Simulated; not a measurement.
# Cs2InPd: a trial structure relaxed, part 2 of 3

Where does this trial cell of Cs2InPd go when cell and atoms are let free?

DFT PBE, scalar-relativistic, plane waves, PAW. The steps go on from the part before.

**3. A loose first relaxation**

Input file input.yaml:

```yaml
crystal:
  lattice:
    - [4.18949328, 0.0, 0.0]
    - [0.0, 4.18949328, 0.0]
    - [0.0, 0.0, 8.23933406]
  atoms:
    - { symbol: Cs, position: [0.0, 0.0, 0.90277023] }
    - { symbol: Cs, position: [0.5, 0.5, 0.47144298] }
    - { symbol: In, position: [0.0, 0.0, 0.3398761] }
    - { symbol: Pd, position: [0.0, 0.0, 0.58347594] }
basis:
  ecutwfc: 420
kpoints:
  mp_grid: { grid: [4, 4, 2] }
hamiltonian:
  xc: pbe
scf:
  occupations: { method: gaussian, width: 0.1 }
  lower_state_search: "off"
output:
  forces: true
  stress: true
  eigenvalues: true
relax:
  adjacent_minimum: "off"
  f_tol: 0.04
  max_steps: 70
  cell: { stress_tol: 0.4 }
```

Run with:

```sh
dft run input.yaml --threads 1 --pin off --max-ram 2560MiB --backend cpu --events-out ev --progress --plain --runs-dir out
```

Log:

```text
Warning: RAYON_NUM_THREADS=1 ignored (pool sized by the plan → 1); use --threads N
Engine: dft, aarch64-unknown-linux-gnu
Pseudopotentials: kind: paw
Pseudopotential: Cs, paw, valence charge 9, recommended cutoff 420 eV (normal), Cs.paw
Pseudopotential: In, paw, valence charge 13, recommended cutoff 420 eV (normal), In.paw
Pseudopotential: Pd, paw, valence charge 18, recommended cutoff 420 eV (normal), Pd.paw
Functional definition: PBE
  parameter kappa = 0.804
  parameter beta = 0.06672455060314922
  exchange = pbe_x(kappa = kappa, mu = beta*pi^2/3)
  correlation = pbe_c(beta = beta)
Crystal: 4 atoms, lattice volume = 144.616 Å³
Basis set: ecut = 420 eV, 2783 PW (Γ), exchange–correlation on 60×60×120 points (8 copies of the dense FFT grid, shifted against one another)
Bands: 30, of which v1, the nominal top of the filled ones, is band 25 counted from 1 (24 counted from 0)
Symmetry: 8 space group operations
Space group: P4mm (ITA 99), of the structure as read, at distance tolerance 5.2e-5 Å
k-points: 12 of 32
Non-local potential: Cs, projectors of the file, l = 0: 3, l = 1: 2, l = 2: 2, l = 3: 2
Non-local potential: In, projectors of the file, l = 0: 2, l = 1: 2, l = 2: 2, l = 3: 2
Non-local potential: Pd, projectors of the file, l = 0: 2, l = 1: 2, l = 2: 2, l = 3: 1
PAW form: soft (Blöchl's): semilocal exchange-correlation on the pseudo side does not see the compensation charge
PAW one-centre angular grid: Cs, 194 points (default); XC on 64 Gauss nodes
PAW one-centre angular grid: In, 590 points (default); XC on 64 Gauss nodes
PAW one-centre angular grid: Pd, 590 points (default); XC on 64 Gauss nodes
Initial density: superposition of atomic densities (neutral atoms: chi_scale 0, normalization atom), corrected by the library's trained network
Initial wavefunctions: pseudopotential atomic-orbital guess
Functional: x = pbe(κ = 0.804, μ = 0.2195149727645171), c = pbe(β = 0.06672455060314922)
SCF iter   1: F=—  HF=-23906.285732 eV  |F-HF|=—  |Δ(HF+E_count)|=         —  Δρ=7.25e-3  dr2=2.24e-1  ethr=1.77e-3  ⟨swp⟩=8.2  Hψ=1773  notcnv=0
preconditioner: auto → LDOS  [metal: Δε(μ)=0.012 eV  Ē_g=10.347 eV  σ=0.100 eV  W_gap=0.07  n_scr=36 (ndim 8)  ℏωp=18.8 eV  f_vac=0.086  D(μ)=4.62/eV (n_scr^D=38)  β→1.0]
SCF iter   2: F=—  HF=-23906.265353 eV  |F-HF|=—  |Δ(HF+E_count)|=   2.04e-2  Δρ=6.47e-3  dr2=7.25e-2  ethr=4.57e-4  ⟨swp⟩=2.3  Hψ=741  notcnv=0  defer=10
SCF iter   3: F=—  HF=-23906.255045 eV  |F-HF|=—  |Δ(HF+E_count)|=   1.03e-2  Δρ=2.78e-3  dr2=1.84e-2  ethr=1.48e-4  ⟨swp⟩=2.0  Hψ=687  notcnv=0  defer=10
SCF iter   4: F=—  HF=-23906.252350 eV  |F-HF|=—  |Δ(HF+E_count)|=   2.69e-3  Δρ=6.89e-4  dr2=3.05e-3  ethr=3.76e-5  ⟨swp⟩=2.0  Hψ=450  notcnv=0  defer=10
SCF iter   5: F=—  HF=-23906.252013 eV  |F-HF|=—  |Δ(HF+E_count)|=   3.37e-4  Δρ=2.28e-4  dr2=4.18e-4  ethr=6.22e-6  ⟨swp⟩=2.0  Hψ=546  notcnv=0  defer=10
SCF iter   6: F=—  HF=-23906.251985 eV  |F-HF|=—  |Δ(HF+E_count)|=   2.82e-5  Δρ=1.52e-4  dr2=5.65e-5  ethr=8.53e-7  ⟨swp⟩=2.0  Hψ=586  notcnv=0  defer=10
SCF iter   7: F=—  HF=-23906.251994 eV  |F-HF|=—  |Δ(HF+E_count)|=   9.70e-6  Δρ=5.66e-5  dr2=1.61e-5  ethr=1.15e-7  ⟨swp⟩=2.0  Hψ=577  notcnv=0  defer=10
SCF iter   8: F=—  HF=-23906.251995 eV  |F-HF|=—  |Δ(HF+E_count)|=   2.84e-7  Δρ=2.10e-5  dr2=2.00e-6  ethr=3.30e-8  ⟨swp⟩=2.1  Hψ=461  notcnv=0  defer=10
SCF iter   9: F=—  HF=-23906.251995 eV  |F-HF|=—  |Δ(HF+E_count)|=   1.23e-8  Δρ=1.05e-5  dr2=5.44e-7  ethr=4.09e-9  ⟨swp⟩=2.0  Hψ=557  notcnv=0  defer=10
SCF iter  10: F=—  HF=-23906.251995 eV  |F-HF|=—  |Δ(HF+E_count)|=   5.45e-9  Δρ=5.57e-6  dr2=1.20e-7  ethr=1.11e-9  ⟨swp⟩=2.0  Hψ=559  notcnv=0  defer=10
SCF iter  11: F=-23906.251995 eV  HF=-23906.251995 eV  |F-HF|=5.52e-9  |Δ(HF+E_count)|=   1.14e-8  Δρ=2.47e-6  dr2=1.84e-8  ethr=2.04e-10  ⟨swp⟩=8.8  Hψ=1481  notcnv=0
SCF 1 converged in 11 iterations: F = -23906.251995 eV  dr2 = 1.84e-8
relax step   1: F+E_penalty+E_count = -23906.25199462 eV  Δ(F+E_penalty+E_count) = +0.000e0 eV  max|allowed force component| = 1.706e1 eV/Å  Δτ_max = 0.0000 Å  P = +22.388 GPa  Ω = 144.616 Å³  (11 SCF iters, dr2 threshold 1.00e-7 eV, accepted)
Crystal: 4 atoms, lattice volume = 149.445 Å³
Basis set: ecut = 420 eV, 2881 PW (Γ), exchange–correlation on 60×60×120 points (8 copies of the dense FFT grid, shifted against one another)
Initial density: handed on by an earlier stage of this run
Initial wavefunctions: those handed on with the density
iter 1 solved again at ethr=1.14e-3 eV; its pass at ethr=3.10e-3 eV (dr2=5.58e-1 eV) is discarded
SCF iter   1: F=—  HF=-23909.693999 eV  |F-HF|=—  |Δ(HF+E_count)|=         —  Δρ=1.65e-2  dr2=5.62e-1  ethr=1.14e-3  ⟨swp⟩=1.0  Hψ=1999  notcnv=0
preconditioner: auto → LDOS  [metal: Δε(μ)=0.053 eV  Ē_g=10.208 eV  σ=0.100 eV  W_gap=0.29  n_scr=38 (ndim 8)  ℏωp=18.5 eV  f_vac=0.092  D(μ)=3.18/eV (n_scr^D=16)  β→1.0]
SCF iter   2: F=—  HF=-23909.688871 eV  |F-HF|=—  |Δ(HF+E_count)|=   5.13e-3  Δρ=1.11e-2  dr2=3.72e-1  ethr=1.14e-3  ⟨swp⟩=3.0  Hψ=748  notcnv=0
SCF iter   3: F=—  HF=-23909.590475 eV  |F-HF|=—  |Δ(HF+E_count)|=   9.84e-2  Δρ=2.74e-3  dr2=4.05e-2  ethr=7.60e-4  ⟨swp⟩=2.8  Hψ=760  notcnv=0  defer=10
SCF iter   4: F=—  HF=-23909.585551 eV  |F-HF|=—  |Δ(HF+E_count)|=   4.92e-3  Δρ=9.83e-4  dr2=8.95e-3  ethr=8.27e-5  ⟨swp⟩=2.1  Hψ=448  notcnv=0  defer=10
SCF iter   5: F=—  HF=-23909.584897 eV  |F-HF|=—  |Δ(HF+E_count)|=   6.54e-4  Δρ=1.22e-3  dr2=2.88e-3  ethr=1.83e-5  ⟨swp⟩=2.0  Hψ=433  notcnv=0  defer=10
SCF iter   6: F=—  HF=-23909.584390 eV  |F-HF|=—  |Δ(HF+E_count)|=   5.07e-4  Δρ=1.78e-4  dr2=5.73e-5  ethr=5.89e-6  ⟨swp⟩=2.0  Hψ=491  notcnv=0  defer=10
SCF iter   7: F=—  HF=-23909.584444 eV  |F-HF|=—  |Δ(HF+E_count)|=   5.40e-5  Δρ=4.82e-5  dr2=9.10e-6  ethr=1.17e-7  ⟨swp⟩=2.0  Hψ=539  notcnv=0  defer=10
SCF iter   8: F=—  HF=-23909.584446 eV  |F-HF|=—  |Δ(HF+E_count)|=   2.13e-6  Δρ=1.74e-5  dr2=1.18e-6  ethr=1.86e-8  ⟨swp⟩=2.1  Hψ=563  notcnv=0  defer=10
SCF iter   9: F=-23909.584446 eV  HF=-23909.584446 eV  |F-HF|=1.12e-7  |Δ(HF+E_count)|=   1.48e-9  Δρ=7.29e-6  dr2=1.60e-7  ethr=8.16e-10  ⟨swp⟩=9.6  Hψ=1659  notcnv=0
SCF 2 converged in 9 iterations: F = -23909.584446 eV  dr2 = 1.60e-7
relax step   2: F+E_penalty+E_count = -23909.58444626 eV  Δ(F+E_penalty+E_count) = -3.332e0 eV  max|allowed force component| = 3.469e0 eV/Å  Δτ_max = 0.1950 Å  P = +10.039 GPa  Ω = 149.445 Å³  energy of the carried Pulay correction = -1.139e-3 eV  (9 SCF iters, dr2 threshold 4.00e-7 eV, accepted)
Crystal: 4 atoms, lattice volume = 171.135 Å³
Basis set: ecut = 420 eV, 3413 PW (Γ), exchange–correlation on 60×60×120 points (8 copies of the dense FFT grid, shifted against one another)
SCF iter   1: F=—  HF=-23910.902586 eV  |F-HF|=—  |Δ(HF+E_count)|=         —  Δρ=1.57e-2  dr2=2.16e0  ethr=3.10e-3  ⟨swp⟩=8.2  Hψ=1739  notcnv=0
preconditioner: auto → LDOS  [metal: Δε(μ)=0.033 eV  Ē_g=10.016 eV  σ=0.100 eV  W_gap=0.18  n_scr=38 (ndim 8)  ℏωp=17.3 eV  f_vac=0.133  D(μ)=3.81/eV (n_scr^D=16)  β→1.0]
SCF iter   2: F=—  HF=-23910.718972 eV  |F-HF|=—  |Δ(HF+E_count)|=   1.84e-1  Δρ=1.99e-2  dr2=7.80e-1  ethr=3.10e-3  ⟨swp⟩=2.9  Hψ=615  notcnv=0  defer=10
SCF iter   3: F=—  HF=-23910.592470 eV  |F-HF|=—  |Δ(HF+E_count)|=   1.27e-1  Δρ=2.98e-3  dr2=7.14e-2  ethr=1.59e-3  ⟨swp⟩=2.0  Hψ=590  notcnv=0  defer=10
SCF iter   4: F=—  HF=-23910.589176 eV  |F-HF|=—  |Δ(HF+E_count)|=   3.29e-3  Δρ=2.31e-3  dr2=2.98e-2  ethr=1.46e-4  ⟨swp⟩=2.0  Hψ=478  notcnv=0  defer=10
SCF iter   5: F=—  HF=-23910.585923 eV  |F-HF|=—  |Δ(HF+E_count)|=   3.25e-3  Δρ=7.72e-4  dr2=3.58e-3  ethr=6.08e-5  ⟨swp⟩=2.0  Hψ=422  notcnv=0  defer=10
SCF iter   6: F=—  HF=-23910.585588 eV  |F-HF|=—  |Δ(HF+E_count)|=   3.36e-4  Δρ=2.94e-4  dr2=4.82e-4  ethr=7.31e-6  ⟨swp⟩=2.1  Hψ=462  notcnv=0  defer=10
SCF iter   7: F=—  HF=-23910.585549 eV  |F-HF|=—  |Δ(HF+E_count)|=   3.91e-5  Δρ=1.08e-4  dr2=5.65e-5  ethr=9.84e-7  ⟨swp⟩=2.1  Hψ=574  notcnv=0  defer=10
SCF iter   8: F=—  HF=-23910.585542 eV  |F-HF|=—  |Δ(HF+E_count)|=   6.33e-6  Δρ=4.57e-5  dr2=1.31e-5  ethr=1.15e-7  ⟨swp⟩=2.1  Hψ=593  notcnv=0  defer=9
SCF iter   9: F=—  HF=-23910.585541 eV  |F-HF|=—  |Δ(HF+E_count)|=   9.66e-7  Δρ=1.90e-5  dr2=1.28e-6  ethr=2.68e-8  ⟨swp⟩=2.0  Hψ=577  notcnv=0  defer=9
SCF iter  10: F=-23910.585541 eV  HF=-23910.585541 eV  |F-HF|=9.97e-9  |Δ(HF+E_count)|=   2.20e-7  Δρ=7.31e-6  dr2=1.78e-7  ethr=8.16e-10  ⟨swp⟩=10.4  Hψ=1779  notcnv=0
SCF 3 converged in 10 iterations: F = -23910.585541 eV  dr2 = 1.78e-7
relax step   3: F+E_penalty+E_count = -23910.58554145 eV  Δ(F+E_penalty+E_count) = -1.001e0 eV  max|allowed force component| = 1.832e0 eV/Å  Δτ_max = 0.1017 Å  P = +5.348 GPa  Ω = 171.135 Å³  energy of the carried Pulay correction = -5.826e-3 eV  (10 SCF iters, dr2 threshold 4.00e-7 eV, accepted)
[... from here on, the SCF cycles and remarks between the steps are left out ...]
relax step   4: F+E_penalty+E_count = -23911.14808026 eV  Δ(F+E_penalty+E_count) = -5.625e-1 eV  max|allowed force component| = 3.275e-1 eV/Å  Δτ_max = 0.0849 Å  P = +2.133 GPa  Ω = 192.681 Å³  energy of the carried Pulay correction = -9.892e-3 eV  (9 SCF iters, dr2 threshold 4.00e-7 eV, accepted)
relax step   5: F+E_penalty+E_count = -23911.31661725 eV  Δ(F+E_penalty+E_count) = -1.685e-1 eV  max|allowed force component| = 1.684e-1 eV/Å  Δτ_max = 0.1569 Å  P = +0.477 GPa  Ω = 211.546 Å³  energy of the carried Pulay correction = -1.306e-2 eV  (9 SCF iters, dr2 threshold 4.00e-7 eV, accepted)
relax step   6: F+E_penalty+E_count = -23911.32716955 eV  Δ(F+E_penalty+E_count) = -1.055e-2 eV  max|allowed force component| = 4.039e-2 eV/Å  Δτ_max = 0.0260 Å  P = +0.001 GPa  Ω = 217.318 Å³  energy of the carried Pulay correction = -1.396e-2 eV  (8 SCF iters, dr2 threshold 4.00e-7 eV, accepted)
relax step   7: F+E_penalty+E_count = -23911.32756235 eV  Δ(F+E_penalty+E_count) = -3.928e-4 eV  max|allowed force component| = 1.261e-2 eV/Å  Δτ_max = 0.0097 Å  P = -0.008 GPa  Ω = 217.302 Å³  energy of the carried Pulay correction = -1.396e-2 eV  (5 SCF iters, dr2 threshold 1.02e-7 eV, accepted)
relax step   8: F+E_penalty+E_count = -23911.41547049 eV  Δ(F+E_penalty+E_count) = -8.791e-2 eV  max|allowed force component| = 1.646e-2 eV/Å  Δτ_max = 0.0000 Å  P = +0.779 GPa  Ω = 217.302 Å³  stress off target by 8.44e-1 GPa  SCF on the basis re-selected at this cell (its energy is not comparable with the rows above)  (8 SCF iters)
relax step   9: F+E_penalty+E_count = -23911.46551596 eV  Δ(F+E_penalty+E_count) = -5.005e-2 eV  max|allowed force component| = 3.781e-2 eV/Å  Δτ_max = 0.0349 Å  P = +0.294 GPa  Ω = 232.946 Å³  energy of the carried Pulay correction = -1.303e-3 eV  (9 SCF iters, dr2 threshold 4.00e-7 eV, accepted)
relax step  10: F+E_penalty+E_count = -23911.48552135 eV  Δ(F+E_penalty+E_count) = -2.001e-2 eV  max|allowed force component| = 1.357e-1 eV/Å  Δτ_max = 0.0334 Å  P = +0.052 GPa  Ω = 252.973 Å³  energy of the carried Pulay correction = -3.801e-3 eV  (9 SCF iters, dr2 threshold 4.00e-7 eV, accepted)
relax step  11: F+E_penalty+E_count = -23911.48579347 eV  Δ(F+E_penalty+E_count) = -2.721e-4 eV  max|allowed force component| = 9.284e-2 eV/Å  Δτ_max = 0.0437 Å  P = -0.065 GPa  Ω = 252.421 Å³  energy of the carried Pulay correction = -3.730e-3 eV  (8 SCF iters, dr2 threshold 4.00e-7 eV, accepted)
relax step  12: F+E_penalty+E_count = -23911.48745950 eV  Δ(F+E_penalty+E_count) = -1.666e-3 eV  max|allowed force component| = 2.655e-3 eV/Å  Δτ_max = 0.0321 Å  P = +0.004 GPa  Ω = 251.351 Å³  energy of the carried Pulay correction = -3.583e-3 eV  (8 SCF iters, dr2 threshold 4.00e-7 eV, accepted)
Basis set: ecut = 420 eV, 4885 PW (Γ), exchange–correlation on 72×72×144 points (8 copies of the dense FFT grid, shifted against one another)
iter 1 solved again at ethr=3.37e-7 eV; its pass at ethr=3.10e-3 eV (dr2=1.65e-4 eV) is discarded
SCF iter   1: F=—  HF=-23911.487233 eV  |F-HF|=—  |Δ(HF+E_count)|=         —  Δρ=1.64e-4  dr2=7.87e-6  ethr=3.37e-7  ⟨swp⟩=3.3  Hψ=2693  notcnv=0
preconditioner: auto → LDOS  [insulator: Δε(μ)=0.109 eV  Ē_g=9.364 eV  σ=0.100 eV  W_gap=0.54  n_scr=38 (ndim 8)  ℏωp=14.2 eV  f_vac=0.220  D(μ)=2.76/eV (n_scr^D=16)  ε∞_Penn≈3.3  β→1.0]
SCF iter   2: F=—  HF=-23911.489328 eV  |F-HF|=—  |Δ(HF+E_count)|=   2.09e-3  Δρ=4.79e-5  dr2=7.85e-6  ethr=1.61e-8  ⟨swp⟩=2.2  Hψ=589  notcnv=0
SCF iter   3: F=—  HF=-23911.489317 eV  |F-HF|=—  |Δ(HF+E_count)|=   1.05e-5  Δρ=1.85e-5  dr2=9.22e-7  ethr=1.60e-8  ⟨swp⟩=2.2  Hψ=578  notcnv=0
SCF iter   4: F=—  HF=-23911.489393 eV  |F-HF|=—  |Δ(HF+E_count)|=   7.61e-5  Δρ=7.11e-6  dr2=2.92e-7  ethr=1.88e-9  ⟨swp⟩=2.0  Hψ=633  notcnv=0
SCF iter   5: F=—  HF=-23911.489395 eV  |F-HF|=—  |Δ(HF+E_count)|=   1.04e-6  Δρ=4.61e-6  dr2=7.03e-8  ethr=5.95e-10  ⟨swp⟩=2.0  Hψ=582  notcnv=0
SCF iter   6: F=—  HF=-23911.489395 eV  |F-HF|=—  |Δ(HF+E_count)|=   5.00e-8  Δρ=8.03e-7  dr2=6.95e-9  ethr=1.44e-10  ⟨swp⟩=2.0  Hψ=574  notcnv=0
SCF iter   7: F=-23911.489395 eV  HF=-23911.489395 eV  |F-HF|=1.67e-10  |Δ(HF+E_count)|=   2.99e-9  Δρ=3.11e-7  dr2=7.10e-10  ethr=5.22e-12  ⟨swp⟩=5.9  Hψ=1431  notcnv=0
SCF 13 converged in 7 iterations: F = -23911.489395 eV  dr2 = 7.10e-10
relax step  13: F+E_penalty+E_count = -23911.48939457 eV  Δ(F+E_penalty+E_count) = -1.935e-3 eV  max|allowed force component| = 3.675e-3 eV/Å  Δτ_max = 0.0000 Å  P = -0.003 GPa  Ω = 251.351 Å³  stress off target by 1.36e-2 GPa  SCF on the basis re-selected at this cell (its energy is not comparable with the rows above)  (7 SCF iters)
basis re-selected at this cell: Δ(F+E_penalty+E_count) = -1.935e-3 eV, ΔP = -0.007 GPa vs the last step (what re-selecting the basis moved, of the pressure what is left beyond the Pulay correction that the steps carried, after the strain that the cell walked since its last selection, with what the two solves' SCF thresholds leave and, on support functions, any second-order correction that the steps lacked; it is no measure of the basis error at this ecutwfc). The dense FFT grid was sized anew with the basis: this SCF ran on 36×36×72 points, the steps before it on 32×32×64, so part of this shift can come from that change (see relax.cell in the input reference). This SCF's stress stands 1.36e-2 GPa from its target on what of the cell is left free (relax.cell.stress_tol is 4.00e-1 GPa) and its largest allowed force component is 3.67e-3 eV/Å (relax.f_tol is 4.00e-2 eV/Å): within both
SCF converged after 7 iterations
Free energy (F): -23911.489395 eV
Harris-Foulkes:  -23911.489395 eV  (|F-HF|=1.67e-10)
Internal energy: -23911.475537 eV  (E = F + TS)
E sigma→0 (E₀):  -23911.482466 eV
Entropy (-TS):   -0.013858 eV (-3.464 meV/atom)
Fermi energy:    3.745962 eV
--- Per-component energies (eV) ---
  E_band       = -656.784030
  E_kinetic    = 1042.033740
  E_local      = -7533.161658  (includes V_loc(G=0)·N_el)
  E_nonlocal   = 644.095702
  E_hartree    = 3211.760313
  E_xc         = -731.028848
  E_vxc        = -561.048834  (∫ρ·V_xc dr)
  E_paw        = -18036.845812  (= ΣΔE_a)
  E_vpaw       = -672.223747  (= ΣTr[D̂ρ^β])
  E_aug_tail   = 0.000231  (compensation charges beyond the density's cutoff)
  E_ewald      = -2508.329206
  E_smearing   = -0.013858  (= −TS)
  E_closure    = 0.000000  (closes the sum)
  Σ components = -23911.489395   (vs F -23911.489395, Δ=0.00e0)
--- Forces (eV/Å), atoms counted from 1 ---
  atom   1  Cs    -0.00000000    -0.00000000    -0.00265426
  atom   2  Cs     0.00000000     0.00000000     0.00185285
  atom   3  In     0.00000000     0.00000000     0.00367574
  atom   4  Pd    -0.00000000    -0.00000000    -0.00287124
  max |Σ_I F_I| component: 3.09e-6 eV/Å
--- Stress (GPa, compression-positive) ---
        0.001852       0.000000      -0.000000
        0.000000       0.001852      -0.000000
       -0.000000      -0.000000      -0.013597
  P = ⅓ Tr σ = -0.0033 GPa (-0.033 kbar)
--- Band table (eV; the first three rows and the last of 12) ---
  k-point 0: bands = ["-79.3938", "-45.3775", "-45.0584", "-45.0584", "-19.7571", "-18.3040", "-10.9376", "-10.9371", "-10.8327", "-10.8160", "-10.8160", "-6.5711", "-6.5711", "-6.5449", "-5.3130", "-5.0694", "-5.0694", "-1.5208", "1.9359", "2.0039", "2.0039", "2.2084", "2.3180", "2.6389", "3.2711", "5.2687", "5.6453", "5.6453", "5.7192", "7.0307"]
  k-point 1: bands = ["-79.3938", "-45.3775", "-45.0584", "-45.0584", "-19.7571", "-18.3040", "-10.9376", "-10.9371", "-10.8333", "-10.8160", "-10.8160", "-6.5711", "-6.5711", "-6.5435", "-5.3164", "-5.0694", "-5.0694", "-1.4479", "1.7709", "2.0110", "2.0110", "2.1663", "2.2087", "2.3180", "3.9721", "5.1123", "5.5426", "5.5426", "5.7321", "7.0092"]
  k-point 2: bands = ["-79.3938", "-45.3775", "-45.0584", "-45.0584", "-19.7542", "-18.3004", "-10.9386", "-10.9350", "-10.8319", "-10.8166", "-10.8158", "-6.6456", "-6.5646", "-6.5358", "-5.2969", "-5.1944", "-5.0673", "-1.3551", "1.9104", "1.9936", "2.0560", "2.3134", "2.4147", "2.9672", "3.5950", "4.4661", "5.3405", "5.6366", "5.7782", "6.0681"]
  k-point 11: bands = ["-79.3938", "-45.3775", "-45.0584", "-45.0584", "-19.7456", "-18.2909", "-10.9406", "-10.9286", "-10.8303", "-10.8178", "-10.8178", "-6.6988", "-6.6988", "-6.5090", "-5.2551", "-5.2283", "-5.2283", "-1.0548", "1.8942", "1.8942", "1.9708", "2.3530", "2.5372", "3.1101", "4.0095", "4.0095", "4.8473", "5.7886", "5.7886", "6.5211"]
--- Relaxed structure (11 steps of the walk, 11 accepted, 2 SCFs on fresh bases) ---
  F+E_penalty+E_count = -23911.48939457 eV   max|allowed force component| = 3.675e-3 eV/Å   (the final SCF, on the basis selected at the relaxed cell)
  cell:  # Å, volume = 251.3514 Å³
    - [5.064341208797033, 6.49106577350989e-34, 2.270464779484022e-16]
    - [1.2639864434078001e-33, 5.064341208797033, 1.1692324952986546e-32]
    - [4.465245923400333e-16, 2.2994898138547662e-32, 9.800211606852175]
  atoms:
    - { symbol: Cs, position: [1.3047775005716595e-18, 5.4015307661622535e-34, 0.9061849694139086] }
    - { symbol: Cs, position: [0.5000000000000001, 0.5, 0.5103309995423886] }
    - { symbol: In, position: [-1.1797591162646589e-17, -1.8732968401796755e-33, 0.3090005679536437] }
    - { symbol: Pd, position: [-4.3663620437005786e-18, 6.0910878852468e-34, 0.5720487130900596] }
```

Wall time 69 s (1 thread of Arm Neoverse V2, shared host); peak memory 0.46 GiB.

Relaxation path:

```csv
step,energy from step 1 (eV/cell),largest force component (eV/Å),pressure (GPa),volume (Å³)
1,0.0000,17.0635,22.39,144.62
2,-3.3325,3.4693,10.04,149.44
3,-4.3335,1.8321,5.35,171.13
4,-4.8961,0.3275,2.13,192.68
5,-5.0646,0.1684,0.48,211.55
6,-5.0752,0.0404,0.00,217.32
7,-5.0756,0.0126,-0.01,217.30
8,-5.1635,0.0165,0.78,217.30
9,-5.2135,0.0378,0.29,232.95
10,-5.2335,0.1357,0.05,252.97
11,-5.2338,0.0928,-0.07,252.42
12,-5.2355,0.0027,0.00,251.35
13,-5.2374,0.0037,0.00,251.35
```

Step 1 is the start. Steps 8, 13 each repeat the geometry before them on a plane-wave basis chosen anew, so the energy can jump there without any move.

|  | before | after | change |
| --- | --- | --- | --- |
| a (Å) | 4.189 | 5.064 | +20.9 % |
| b (Å) | 4.189 | 5.064 | +20.9 % |
| c (Å) | 8.239 | 9.800 | +18.9 % |
| volume (Å³/atom) | 36.15 | 62.84 | +73.8 % |
| shortest distance (Å) | 2.007 | 2.578 | +28.4 % |
| space group (0.01 Å) | P4mm | P4mm | same |

The run keeps the 8 symmetry operations of the start, so it could not have lowered the symmetry.

**4. Spin check on a coarse mesh**

Input file input.yaml:

```yaml
crystal:
  lattice:
    - [5.0643412088, 0.0, 0.0]
    - [0.0, 5.0643412088, 0.0]
    - [0.0, 0.0, 9.8002116069]
  atoms:
    - { symbol: Cs, position: [0.0, 0.0, 0.9061849694] }
    - { symbol: Cs, position: [0.5, 0.5, 0.5103309995] }
    - { symbol: In, position: [0.0, 0.0, 0.309000568] }
    - { symbol: Pd, position: [0.0, 0.0, 0.5720487131], spin: 1.0 }
basis:
  ecutwfc: 420
kpoints:
  mp_grid: { grid: [4, 4, 2] }
hamiltonian:
  xc: pbe
scf:
  occupations: { method: gaussian, width: 0.1 }
  lower_state_search: "off"
output:
  forces: true
  stress: true
  eigenvalues: true
  populations: true
magnetization:
  spin_polarized: true
```

Run with:

```sh
dft run input.yaml --threads 1 --pin off --max-ram 2560MiB --backend cpu --events-out ev --progress --plain --runs-dir out
```

Log, cut to the lines that bear on the results:

```text
[...]
SCF converged after 20 iterations
Magnetization: 0.0001 μB (24.5000 up, 24.5000 down)
Absolute magnetization: 0.0001 μB (∫|ρ↑−ρ↓|, with the PAW one-centre terms)
Spin contamination: 0.0000 ħ² per cell (⟨S²⟩ above its minimum at these occupations)
[...]
        0.001860       0.000000       0.000000
        0.000000       0.001860       0.000000
        0.000000       0.000000      -0.013593
  P = ⅓ Tr σ = -0.0033 GPa (-0.033 kbar)
--- Band table (eV; the first three rows and the last of 24) ---
[...]
--- Löwdin populations: 4 sites ---
  site symbol       q [e]    m [muB]
     0     Cs      8.5861     0.0000
     1     Cs      8.5441     0.0000
     2     In     13.7500     0.0000
     3     Pd     17.6653     0.0000
  spilling = 0.009276 (of n_electrons = 49.000000)
```

It took 30 s on 1 thread of Arm Neoverse V2, shared host; peak memory 0.5 GiB.

By site:

| atom | Löwdin electrons |
| --- | --- |
| Cs1 | 8.59 |
| Cs2 | 8.54 |
| In3 | 13.75 |
| Pd4 | 17.67 |

The Löwdin counts miss 0.45 of the 49 electrons, which the atomic orbitals do not span, so they are no charges.

The same cell is solved with trial moments on Pd. The largest site moment that stays is 0.00 μB and the cell's total 0.00 μB. The workflow keeps spin only above 0.25 μB on a site, so the next run goes without spin.

(Part 2 of 3 ends here.)
